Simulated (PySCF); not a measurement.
# AgHg radical: EPR parameters

Wanted: EPR parameters for AgHg radical (`[Ag][Hg]`).

Programs: PySCF 2.14.0, with routines of our own; each step states its level. All values are computed. Atoms count from 0.

## 1. The system as given

2 atoms, charge 0, multiplicity 2; geometry from: GFN2-xTB.

## 2. Relaxing the molecule at PBE0-D3(BJ)/def2-SVP

What the job is given:

```
{"job": {"xc": "PBE0", "basis": "def2-SVP", "d3": "d3bj", "grid": 1, "maxiter": 30, "shake": 0.01, "kind": "geom"}, "charge": 0, "multiplicity": 2}
Ag     1.358830    -0.028860     0.001840
Hg    -1.341340     0.000050    -0.013960
```

Started as:

```
$ OMP_NUM_THREADS=1 python heavy_run.py task.json out
```

This one command runs all jobs of the session in turn.

Standard output:

```text
step   0  E = -300.44800194  max force = 0.010631
step   1  E = -300.44967846  max force = 0.001415
step   2  E = -300.44970959  max force = 0.000977
step   3  E = -300.44974508  max force = 0.000101
step   4  E = -300.44974654  max force = 0.000023
optimisation converged
```

It took 19 s on 1 thread of Intel Xeon Platinum 8488C, shared host; peak memory 0.3 GiB.

The steps of the relaxation:

```csv
step,energy from step 0 (eV),largest force component (eV/Å)
0,0.0000,0.5467
1,-0.0456,0.0728
2,-0.0465,0.0502
3,-0.0474,0.0052
4,-0.0475,0.0012
```

The bond:

```csv
bond,before (Å),after (Å),change (Å)
Ag0–Hg1,2.700,2.901,+0.201
```

The end geometry stands in the next job.

```csv
at the end point,value
point group (found at 0.08 Å tolerance),Cinfv
"rotational constants (GHz, main isotopes)","0.859, 0.859"
dipole moment (D),0.49
⟨S²⟩,0.753
```

## 3. EPR parameters: BP86/pcH-1 Ag:dyall-v2z Hg:dyall-v2z (BP86), spin–orbit

What the job is given:

```
{"job": {"kind": "hepr", "xc": "BP86", "basis": {"default": "pcH-1", "Ag": "dyall-v2z", "Hg": "dyall-v2z"}, "rel": "so"}, "charge": 0, "multiplicity": 2}
Ag     1.449210    -0.030340     0.000256
Hg    -1.451590     0.002720    -0.013005
```

Method: BP86/pcH-1 Ag:dyall-v2z Hg:dyall-v2z EPR parameters from three collinear SCF solutions, X2C with spin-orbit coupling, screened-nuclear two-electron part, Gaussian nuclei, gas phase.

Standard output:

```text
spin-free SCF
start: lowest of 5 solutions in x2c-SVPall, at 0.0000 0.0000 0.0000 0.0000 0.0000 Eh above it
final grid: 29856 points
cycle   1  E = -24944.4534610449  dE = -1.259e+00  |g| = 5.291e-01  |ddm| = 9.966e-01
cycle   2  E = -24944.4491119454  dE =  4.349e-03  |g| = 3.310e-01  |ddm| = 1.765e-01
cycle   3  E = -24944.4520084717  dE = -2.897e-03  |g| = 2.237e-01  |ddm| = 2.078e-01
cycle   4  E = -24944.4562789843  dE = -4.271e-03  |g| = 2.185e-02  |ddm| = 1.071e-01
cycle   5  E = -24944.4563463796  dE = -6.740e-05  |g| = 9.610e-03  |ddm| = 1.640e-02
cycle   6  E = -24944.4563616629  dE = -1.528e-05  |g| = 9.545e-04  |ddm| = 4.662e-03
cycle   7  E = -24944.4563618566  dE = -1.937e-07  |g| = 5.190e-04  |ddm| = 1.679e-03
cycle   8  E = -24944.4563619538  dE = -9.722e-08  |g| = 1.152e-04  |ddm| = 6.918e-04
cycle   9  E = -24944.4563619578  dE = -3.987e-09  |g| = 1.898e-05  |ddm| = 1.021e-04
converged SCF energy = -24944.4563619578
two-component SCF, magnetisation along principal axis 1
cycle   1  E = -24932.2038586085  dE = -2.493e+04  |FDS-SDF| = 5.812e+02
cycle   2  E = -24965.7884313313  dE = -3.358e+01  |FDS-SDF| = 9.544e-01
cycle   3  E = -24965.7886313124  dE = -2.000e-04  |FDS-SDF| = 1.952e-01
cycle   4  E = -24965.7882636603  dE =  3.677e-04  |FDS-SDF| = 1.777e-01
cycle   5  E = -24965.7890422222  dE = -7.786e-04  |FDS-SDF| = 2.894e-02
cycle   6  E = -24965.7891079123  dE = -6.569e-05  |FDS-SDF| = 1.053e-02
cycle   7  E = -24965.7891239859  dE = -1.607e-05  |FDS-SDF| = 3.114e-03
cycle   8  E = -24965.7891249398  dE = -9.539e-07  |FDS-SDF| = 2.798e-04
cycle   9  E = -24965.7891249612  dE = -2.140e-08  |FDS-SDF| = 7.057e-05
converged, E = -24965.7891249612
two-component SCF, magnetisation along principal axis 2
cycle   1  E = -24932.2038586085  dE = -2.493e+04  |FDS-SDF| = 5.812e+02
cycle   2  E = -24965.7884349446  dE = -3.358e+01  |FDS-SDF| = 9.544e-01
cycle   3  E = -24965.7886340965  dE = -1.992e-04  |FDS-SDF| = 1.952e-01
cycle   4  E = -24965.7882639058  dE =  3.702e-04  |FDS-SDF| = 1.778e-01
cycle   5  E = -24965.7890453069  dE = -7.814e-04  |FDS-SDF| = 2.901e-02
cycle   6  E = -24965.7891115759  dE = -6.627e-05  |FDS-SDF| = 1.056e-02
cycle   7  E = -24965.7891277343  dE = -1.616e-05  |FDS-SDF| = 3.113e-03
cycle   8  E = -24965.7891286877  dE = -9.534e-07  |FDS-SDF| = 2.802e-04
cycle   9  E = -24965.7891287091  dE = -2.148e-08  |FDS-SDF| = 7.057e-05
converged, E = -24965.7891287091
two-component SCF, magnetisation along principal axis 3
cycle   1  E = -24932.2038586085  dE = -2.493e+04  |FDS-SDF| = 5.812e+02
cycle   2  E = -24965.7884349446  dE = -3.358e+01  |FDS-SDF| = 9.544e-01
cycle   3  E = -24965.7886340966  dE = -1.992e-04  |FDS-SDF| = 1.952e-01
cycle   4  E = -24965.7882639059  dE =  3.702e-04  |FDS-SDF| = 1.778e-01
cycle   5  E = -24965.7890453069  dE = -7.814e-04  |FDS-SDF| = 2.901e-02
cycle   6  E = -24965.7891115760  dE = -6.627e-05  |FDS-SDF| = 1.056e-02
cycle   7  E = -24965.7891277345  dE = -1.616e-05  |FDS-SDF| = 3.113e-03
cycle   8  E = -24965.7891286878  dE = -9.533e-07  |FDS-SDF| = 2.802e-04
cycle   9  E = -24965.7891287093  dE = -2.146e-08  |FDS-SDF| = 7.057e-05
converged, E = -24965.7891287093

g tensor 1.89180 1.89180 1.99633   isotropic 1.92664

Hyperfine (MHz)
atom isotope      a_iso        A1        A2        A3
  0  107Ag    -1520.69   -1521.94   -1520.07   -1520.07
  1  199Hg     3125.34    2940.74    2940.74    3494.54

Field gradients (au) and densities at the nuclei (bohr^-3)
atom        Vxx        Vyy        Vzz        centre      nuclear mean
  0 Ag     0.0605     0.0605    -0.1210     143903.025     140706.018
  1 Hg     0.6902     0.6903    -1.3805    2332080.503    2133717.938
without picture change
  0 Ag                          -0.1717                    296389.679
  1 Hg                          -1.9850                   6128111.360
```

Run time: 83 s. Hardware: 1 thread of Intel Xeon Platinum 8488C, shared host; peak memory 0.97 GiB.

From this job:

```csv
quantity,value
g(iso),1.9266
```

Mulliken spin populations:

```csv
atom,value (e)
Ag0,0.81
Hg1,0.19
```

## 4. EPR parameters: PBE/pcH-1 Ag:dyall-v2z Hg:dyall-v2z (PBE), spin–orbit

What the job is given:

```
{"job": {"kind": "hepr", "xc": "PBE", "basis": {"default": "pcH-1", "Ag": "dyall-v2z", "Hg": "dyall-v2z"}, "rel": "so"}, "charge": 0, "multiplicity": 2}
Ag     1.449210    -0.030340     0.000256
Hg    -1.451590     0.002720    -0.013005
```

Level: PBE/pcH-1 Ag:dyall-v2z Hg:dyall-v2z EPR parameters from three collinear SCF solutions, X2C with spin-orbit coupling, screened-nuclear two-electron part, Gaussian nuclei, gas phase.

Standard output:

```text
spin-free SCF
start: lowest of 4 solutions in x2c-SVPall, at 0.0000 0.0000 0.0000 0.0000 Eh above it
final grid: 29856 points
cycle   1  E = -24941.1204198225  dE = -1.256e+00  |g| = 2.170e+00  |ddm| = 9.851e-01
cycle   2  E = -24941.1165241312  dE =  3.896e-03  |g| = 3.082e-01  |ddm| = 1.726e-01
cycle   3  E = -24941.1062592631  dE =  1.026e-02  |g| = 4.561e-01  |ddm| = 3.009e-01
cycle   4  E = -24941.1229312620  dE = -1.667e-02  |g| = 2.014e-02  |ddm| = 2.004e-01
cycle   5  E = -24941.1229839871  dE = -5.273e-05  |g| = 7.298e-03  |ddm| = 1.418e-02
cycle   6  E = -24941.1229933250  dE = -9.338e-06  |g| = 6.998e-04  |ddm| = 3.578e-03
cycle   7  E = -24941.1229933668  dE = -4.174e-08  |g| = 5.263e-04  |ddm| = 1.388e-03
cycle   8  E = -24941.1229934703  dE = -1.035e-07  |g| = 1.069e-04  |ddm| = 7.232e-04
cycle   9  E = -24941.1229934739  dE = -3.594e-09  |g| = 3.356e-05  |ddm| = 1.142e-04
converged SCF energy = -24941.1229934739
two-component SCF, magnetisation along principal axis 1
cycle   1  E = -24928.8745725758  dE = -2.493e+04  |FDS-SDF| = 5.811e+02
cycle   2  E = -24962.4464108846  dE = -3.357e+01  |FDS-SDF| = 9.558e-01
cycle   3  E = -24962.4466101402  dE = -1.993e-04  |FDS-SDF| = 1.952e-01
cycle   4  E = -24962.4462443354  dE =  3.658e-04  |FDS-SDF| = 1.777e-01
cycle   5  E = -24962.4470232207  dE = -7.789e-04  |FDS-SDF| = 2.870e-02
cycle   6  E = -24962.4470877847  dE = -6.456e-05  |FDS-SDF| = 1.048e-02
cycle   7  E = -24962.4471039453  dE = -1.616e-05  |FDS-SDF| = 3.080e-03
cycle   8  E = -24962.4471048823  dE = -9.370e-07  |FDS-SDF| = 2.826e-04
cycle   9  E = -24962.4471049041  dE = -2.183e-08  |FDS-SDF| = 6.986e-05
converged, E = -24962.4471049041
two-component SCF, magnetisation along principal axis 2
cycle   1  E = -24928.8745725758  dE = -2.493e+04  |FDS-SDF| = 5.811e+02
cycle   2  E = -24962.4464148738  dE = -3.357e+01  |FDS-SDF| = 9.558e-01
cycle   3  E = -24962.4466132253  dE = -1.984e-04  |FDS-SDF| = 1.953e-01
cycle   4  E = -24962.4462446654  dE =  3.686e-04  |FDS-SDF| = 1.778e-01
cycle   5  E = -24962.4470266466  dE = -7.820e-04  |FDS-SDF| = 2.878e-02
cycle   6  E = -24962.4470918313  dE = -6.518e-05  |FDS-SDF| = 1.051e-02
cycle   7  E = -24962.4471080830  dE = -1.625e-05  |FDS-SDF| = 3.080e-03
cycle   8  E = -24962.4471090192  dE = -9.362e-07  |FDS-SDF| = 2.830e-04
cycle   9  E = -24962.4471090412  dE = -2.203e-08  |FDS-SDF| = 6.984e-05
converged, E = -24962.4471090412
two-component SCF, magnetisation along principal axis 3
cycle   1  E = -24928.8745725758  dE = -2.493e+04  |FDS-SDF| = 5.811e+02
cycle   2  E = -24962.4464148738  dE = -3.357e+01  |FDS-SDF| = 9.558e-01
cycle   3  E = -24962.4466132252  dE = -1.984e-04  |FDS-SDF| = 1.953e-01
cycle   4  E = -24962.4462446653  dE =  3.686e-04  |FDS-SDF| = 1.778e-01
cycle   5  E = -24962.4470266465  dE = -7.820e-04  |FDS-SDF| = 2.878e-02
cycle   6  E = -24962.4470918313  dE = -6.518e-05  |FDS-SDF| = 1.051e-02
cycle   7  E = -24962.4471080830  dE = -1.625e-05  |FDS-SDF| = 3.080e-03
cycle   8  E = -24962.4471090193  dE = -9.363e-07  |FDS-SDF| = 2.830e-04
cycle   9  E = -24962.4471090413  dE = -2.205e-08  |FDS-SDF| = 6.984e-05
converged, E = -24962.4471090413

g tensor 1.88906 1.88906 1.99624   isotropic 1.92479

Hyperfine (MHz)
atom isotope      a_iso        A1        A2        A3
  0  107Ag    -1482.86   -1484.07   -1482.25   -1482.25
  1  199Hg     3159.62    2975.08    2975.08    3528.69

Field gradients (au) and densities at the nuclei (bohr^-3)
atom        Vxx        Vyy        Vzz        centre      nuclear mean
  0 Ag     0.0612     0.0613    -0.1225     143742.925     140557.496
  1 Hg     0.6953     0.6954    -1.3906    2330195.506    2131623.540
without picture change
  0 Ag                          -0.1736                    296078.629
  1 Hg                          -2.0058                   6123307.033
```

It took 87 s on 1 thread of Intel Xeon Platinum 8488C, shared host; peak memory 0.98 GiB.

In short:

```csv
quantity,value
g(iso),1.9248
```

## 5. EPR parameters: B3LYP/pcH-1 Ag:dyall-v2z Hg:dyall-v2z (B3LYP), spin–orbit

What the job is given:

```
{"job": {"kind": "hepr", "xc": "B3LYP", "basis": {"default": "pcH-1", "Ag": "dyall-v2z", "Hg": "dyall-v2z"}, "rel": "so"}, "charge": 0, "multiplicity": 2}
Ag     1.449210    -0.030340     0.000256
Hg    -1.451590     0.002720    -0.013005
```

Level: B3LYP/pcH-1 Ag:dyall-v2z Hg:dyall-v2z EPR parameters from three collinear SCF solutions, X2C with spin-orbit coupling, screened-nuclear two-electron part, Gaussian nuclei, gas phase.

Standard output:

```text
spin-free SCF
start: lowest of 5 solutions in x2c-SVPall, at 0.0000 0.0000 0.0000 0.0000 0.0000 Eh above it
final grid: 29856 points
cycle   1  E = -24941.7247648284  dE = -1.234e+00  |g| = 4.119e-01  |ddm| = 9.450e-01
cycle   2  E = -24941.7226956435  dE =  2.069e-03  |g| = 2.657e-01  |ddm| = 1.323e-01
cycle   3  E = -24941.7254535857  dE = -2.758e-03  |g| = 1.431e-01  |ddm| = 1.367e-01
cycle   4  E = -24941.7269828272  dE = -1.529e-03  |g| = 1.167e-02  |ddm| = 5.700e-02
cycle   5  E = -24941.7269969284  dE = -1.410e-05  |g| = 5.106e-03  |ddm| = 7.691e-03
cycle   6  E = -24941.7270016684  dE = -4.740e-06  |g| = 2.412e-04  |ddm| = 2.630e-03
cycle   7  E = -24941.7270016799  dE = -1.150e-08  |g| = 9.193e-05  |ddm| = 2.193e-04
cycle   8  E = -24941.7270016822  dE = -2.296e-09  |g| = 2.326e-05  |ddm| = 9.771e-05
converged SCF energy = -24941.7270016822
two-component SCF, magnetisation along principal axis 1
cycle   1  E = -24929.4815046230  dE = -2.493e+04  |FDS-SDF| = 5.809e+02
cycle   2  E = -24963.0315629448  dE = -3.355e+01  |FDS-SDF| = 1.604e+00
cycle   3  E = -24963.0352560409  dE = -3.693e-03  |FDS-SDF| = 1.565e-01
cycle   4  E = -24963.0351202285  dE =  1.358e-04  |FDS-SDF| = 1.462e-01
cycle   5  E = -24963.0355475159  dE = -4.273e-04  |FDS-SDF| = 2.047e-02
cycle   6  E = -24963.0355664880  dE = -1.897e-05  |FDS-SDF| = 4.353e-03
cycle   7  E = -24963.0355685641  dE = -2.076e-06  |FDS-SDF| = 8.649e-04
cycle   8  E = -24963.0355686800  dE = -1.159e-07  |FDS-SDF| = 3.291e-04
cycle   9  E = -24963.0355687234  dE = -4.343e-08  |FDS-SDF| = 7.402e-05
cycle  10  E = -24963.0355687312  dE = -7.785e-09  |FDS-SDF| = 3.596e-05
converged, E = -24963.0355687312
two-component SCF, magnetisation along principal axis 2
cycle   1  E = -24929.4815046230  dE = -2.493e+04  |FDS-SDF| = 5.809e+02
cycle   2  E = -24963.0315622243  dE = -3.355e+01  |FDS-SDF| = 1.604e+00
cycle   3  E = -24963.0352548990  dE = -3.693e-03  |FDS-SDF| = 1.565e-01
cycle   4  E = -24963.0351188990  dE =  1.360e-04  |FDS-SDF| = 1.462e-01
cycle   5  E = -24963.0355461968  dE = -4.273e-04  |FDS-SDF| = 2.047e-02
cycle   6  E = -24963.0355651429  dE = -1.895e-05  |FDS-SDF| = 4.353e-03
cycle   7  E = -24963.0355672104  dE = -2.068e-06  |FDS-SDF| = 8.631e-04
cycle   8  E = -24963.0355673225  dE = -1.120e-07  |FDS-SDF| = 3.228e-04
cycle   9  E = -24963.0355673626  dE = -4.017e-08  |FDS-SDF| = 7.099e-05
cycle  10  E = -24963.0355673697  dE = -7.116e-09  |FDS-SDF| = 3.413e-05
converged, E = -24963.0355673697
two-component SCF, magnetisation along principal axis 3
cycle   1  E = -24929.4815046230  dE = -2.493e+04  |FDS-SDF| = 5.809e+02
cycle   2  E = -24963.0315622242  dE = -3.355e+01  |FDS-SDF| = 1.604e+00
cycle   3  E = -24963.0352548988  dE = -3.693e-03  |FDS-SDF| = 1.565e-01
cycle   4  E = -24963.0351188991  dE =  1.360e-04  |FDS-SDF| = 1.462e-01
cycle   5  E = -24963.0355461968  dE = -4.273e-04  |FDS-SDF| = 2.047e-02
cycle   6  E = -24963.0355651429  dE = -1.895e-05  |FDS-SDF| = 4.353e-03
cycle   7  E = -24963.0355672104  dE = -2.067e-06  |FDS-SDF| = 8.631e-04
cycle   8  E = -24963.0355673224  dE = -1.120e-07  |FDS-SDF| = 3.228e-04
cycle   9  E = -24963.0355673626  dE = -4.021e-08  |FDS-SDF| = 7.099e-05
cycle  10  E = -24963.0355673698  dE = -7.170e-09  |FDS-SDF| = 3.413e-05
converged, E = -24963.0355673698

g tensor 1.89115 1.89115 1.99633   isotropic 1.92621

Hyperfine (MHz)
atom isotope      a_iso        A1        A2        A3
  0  107Ag    -1504.68   -1504.70   -1504.70   -1504.65
  1  199Hg     3022.69    2845.19    2845.19    3377.70

Field gradients (au) and densities at the nuclei (bohr^-3)
atom        Vxx        Vyy        Vzz        centre      nuclear mean
  0 Ag     0.0867     0.0867    -0.1734     143687.022     140496.868
  1 Hg     0.7085     0.7086    -1.4171    2327774.466    2129593.537
without picture change
  0 Ag                          -0.2239                    295919.873
  1 Hg                          -2.0025                   6117241.272
```

It took 5.9 min on 1 thread of Intel Xeon Platinum 8488C, shared host; peak memory 1.3 GiB.

From this job:

```csv
quantity,value
g(iso),1.9262
```

## 6. EPR parameters: BHandHLYP/pcH-1 Ag:dyall-v2z Hg:dyall-v2z (BHandHLYP), spin–orbit

What the job is given:

```
{"job": {"kind": "hepr", "xc": "BHandHLYP", "basis": {"default": "pcH-1", "Ag": "dyall-v2z", "Hg": "dyall-v2z"}, "rel": "so"}, "charge": 0, "multiplicity": 2}
Ag     1.449210    -0.030340     0.000256
Hg    -1.451590     0.002720    -0.013005
```

With the program's defaults for keys left out, this is: BHandHLYP/pcH-1 Ag:dyall-v2z Hg:dyall-v2z EPR parameters from three collinear SCF solutions, X2C with spin-orbit coupling, screened-nuclear two-electron part, Gaussian nuclei, gas phase.

Standard output:

```text
spin-free SCF
start: lowest of 4 solutions in x2c-SVPall, at 0.0000 0.0000 0.0000 0.0000 Eh above it
final grid: 29856 points
cycle   1  E = -24940.8775902938  dE = -1.199e+00  |g| = 2.964e-01  |ddm| = 8.776e-01
cycle   2  E = -24940.8773290909  dE =  2.612e-04  |g| = 1.618e-01  |ddm| = 7.710e-02
cycle   3  E = -24940.8783583577  dE = -1.029e-03  |g| = 8.475e-02  |ddm| = 7.512e-02
cycle   4  E = -24940.8787952031  dE = -4.368e-04  |g| = 5.267e-03  |ddm| = 2.538e-02
cycle   5  E = -24940.8787963104  dE = -1.107e-06  |g| = 7.171e-04  |ddm| = 1.236e-03
cycle   6  E = -24940.8787964131  dE = -1.028e-07  |g| = 1.568e-04  |ddm| = 6.929e-04
cycle   7  E = -24940.8787964309  dE = -1.782e-08  |g| = 9.959e-05  |ddm| = 2.536e-04
cycle   8  E = -24940.8787964387  dE = -7.796e-09  |g| = 3.680e-05  |ddm| = 2.081e-04
converged SCF energy = -24940.8787964387
two-component SCF, magnetisation along principal axis 1
cycle   1  E = -24928.6416729006  dE = -2.493e+04  |FDS-SDF| = 5.806e+02
cycle   2  E = -24962.1308341271  dE = -3.349e+01  |FDS-SDF| = 3.494e+00
cycle   3  E = -24962.1500528415  dE = -1.922e-02  |FDS-SDF| = 1.364e-01
cycle   4  E = -24962.1502699430  dE = -2.171e-04  |FDS-SDF| = 9.714e-02
cycle   5  E = -24962.1504501722  dE = -1.802e-04  |FDS-SDF| = 1.716e-02
cycle   6  E = -24962.1504694740  dE = -1.930e-05  |FDS-SDF| = 3.548e-03
cycle   7  E = -24962.1504744740  dE = -5.000e-06  |FDS-SDF| = 1.323e-03
cycle   8  E = -24962.1504770178  dE = -2.544e-06  |FDS-SDF| = 7.475e-04
cycle   9  E = -24962.1504782731  dE = -1.255e-06  |FDS-SDF| = 4.861e-04
cycle  10  E = -24962.1504785502  dE = -2.771e-07  |FDS-SDF| = 1.340e-04
cycle  11  E = -24962.1504785834  dE = -3.325e-08  |FDS-SDF| = 5.573e-05
cycle  12  E = -24962.1504785892  dE = -5.748e-09  |FDS-SDF| = 2.696e-05
converged, E = -24962.1504785892
two-component SCF, magnetisation along principal axis 2
cycle   1  E = -24928.6416729006  dE = -2.493e+04  |FDS-SDF| = 5.806e+02
cycle   2  E = -24962.1308317042  dE = -3.349e+01  |FDS-SDF| = 3.494e+00
cycle   3  E = -24962.1500467315  dE = -1.922e-02  |FDS-SDF| = 1.364e-01
cycle   4  E = -24962.1502608732  dE = -2.141e-04  |FDS-SDF| = 9.714e-02
cycle   5  E = -24962.1504399395  dE = -1.791e-04  |FDS-SDF| = 1.714e-02
cycle   6  E = -24962.1504578596  dE = -1.792e-05  |FDS-SDF| = 3.480e-03
cycle   7  E = -24962.1504620246  dE = -4.165e-06  |FDS-SDF| = 1.209e-03
cycle   8  E = -24962.1504639349  dE = -1.910e-06  |FDS-SDF| = 6.514e-04
cycle   9  E = -24962.1504648188  dE = -8.840e-07  |FDS-SDF| = 4.263e-04
cycle  10  E = -24962.1504650306  dE = -2.118e-07  |FDS-SDF| = 1.162e-04
cycle  11  E = -24962.1504650571  dE = -2.644e-08  |FDS-SDF| = 4.907e-05
converged, E = -24962.1504650571
two-component SCF, magnetisation along principal axis 3
cycle   1  E = -24928.6416729007  dE = -2.493e+04  |FDS-SDF| = 5.806e+02
cycle   2  E = -24962.1308317041  dE = -3.349e+01  |FDS-SDF| = 3.494e+00
cycle   3  E = -24962.1500467315  dE = -1.922e-02  |FDS-SDF| = 1.364e-01
cycle   4  E = -24962.1502608731  dE = -2.141e-04  |FDS-SDF| = 9.714e-02
cycle   5  E = -24962.1504399395  dE = -1.791e-04  |FDS-SDF| = 1.714e-02
cycle   6  E = -24962.1504578595  dE = -1.792e-05  |FDS-SDF| = 3.480e-03
cycle   7  E = -24962.1504620246  dE = -4.165e-06  |FDS-SDF| = 1.209e-03
cycle   8  E = -24962.1504639348  dE = -1.910e-06  |FDS-SDF| = 6.514e-04
cycle   9  E = -24962.1504648187  dE = -8.840e-07  |FDS-SDF| = 4.263e-04
cycle  10  E = -24962.1504650306  dE = -2.118e-07  |FDS-SDF| = 1.162e-04
cycle  11  E = -24962.1504650570  dE = -2.639e-08  |FDS-SDF| = 4.907e-05
converged, E = -24962.1504650570

g tensor 1.89135 1.89135 1.99633   isotropic 1.92634

Hyperfine (MHz)
atom isotope      a_iso        A1        A2        A3
  0  107Ag    -1474.11   -1475.03   -1475.03   -1472.28
  1  199Hg     2781.73    2610.69    2610.69    3123.81

Field gradients (au) and densities at the nuclei (bohr^-3)
atom        Vxx        Vyy        Vzz        centre      nuclear mean
  0 Ag     0.1282     0.1283    -0.2565     143569.015     140382.836
  1 Hg     0.7824     0.7825    -1.5649    2324539.122    2126434.719
without picture change
  0 Ag                          -0.3085                    295655.866
  1 Hg                          -2.1712                   6109032.931
```

Run time: 6.6 min. Hardware: 1 thread of Intel Xeon Platinum 8488C, shared host; peak memory 1.3 GiB.

In short:

```csv
quantity,value
g(iso),1.9263
```

## 7. Outcome

| quantity | value |
| --- | --- |
| point group | Cinfv |
| rotational constants (main isotopes) | 0.86, 0.86 GHz |
| g(iso) (step 3, BP86/pcH-1 Ag:dyall-v2z Hg:dyall-v2z (BP86), spin–orbit) | 1.9266 |
| a(iso) (step 3, BP86/pcH-1 Ag:dyall-v2z Hg:dyall-v2z (BP86), spin–orbit) | 199Hg Hg1 3125.3, 107Ag Ag0 -1520.7 MHz |
| g(iso) (step 4, PBE/pcH-1 Ag:dyall-v2z Hg:dyall-v2z (PBE), spin–orbit) | 1.9248 |
| a(iso) (step 4, PBE/pcH-1 Ag:dyall-v2z Hg:dyall-v2z (PBE), spin–orbit) | 199Hg Hg1 3159.6, 107Ag Ag0 -1482.9 MHz |
| g(iso) (step 5, B3LYP/pcH-1 Ag:dyall-v2z Hg:dyall-v2z (B3LYP), spin–orbit) | 1.9262 |
| a(iso) (step 5, B3LYP/pcH-1 Ag:dyall-v2z Hg:dyall-v2z (B3LYP), spin–orbit) | 199Hg Hg1 3022.7, 107Ag Ag0 -1504.7 MHz |
| g(iso) (step 6, BHandHLYP/pcH-1 Ag:dyall-v2z Hg:dyall-v2z (BHandHLYP), spin–orbit) | 1.9263 |
| a(iso) (step 6, BHandHLYP/pcH-1 Ag:dyall-v2z Hg:dyall-v2z (BHandHLYP), spin–orbit) | 199Hg Hg1 2781.7, 107Ag Ag0 -1474.1 MHz |

What this shows: The optimisation took 4 steps and gained 0.047 eV; among the close pairs (by a distance rule), Ag0–Hg1 changed most, from 2.700 to 2.901 Å.
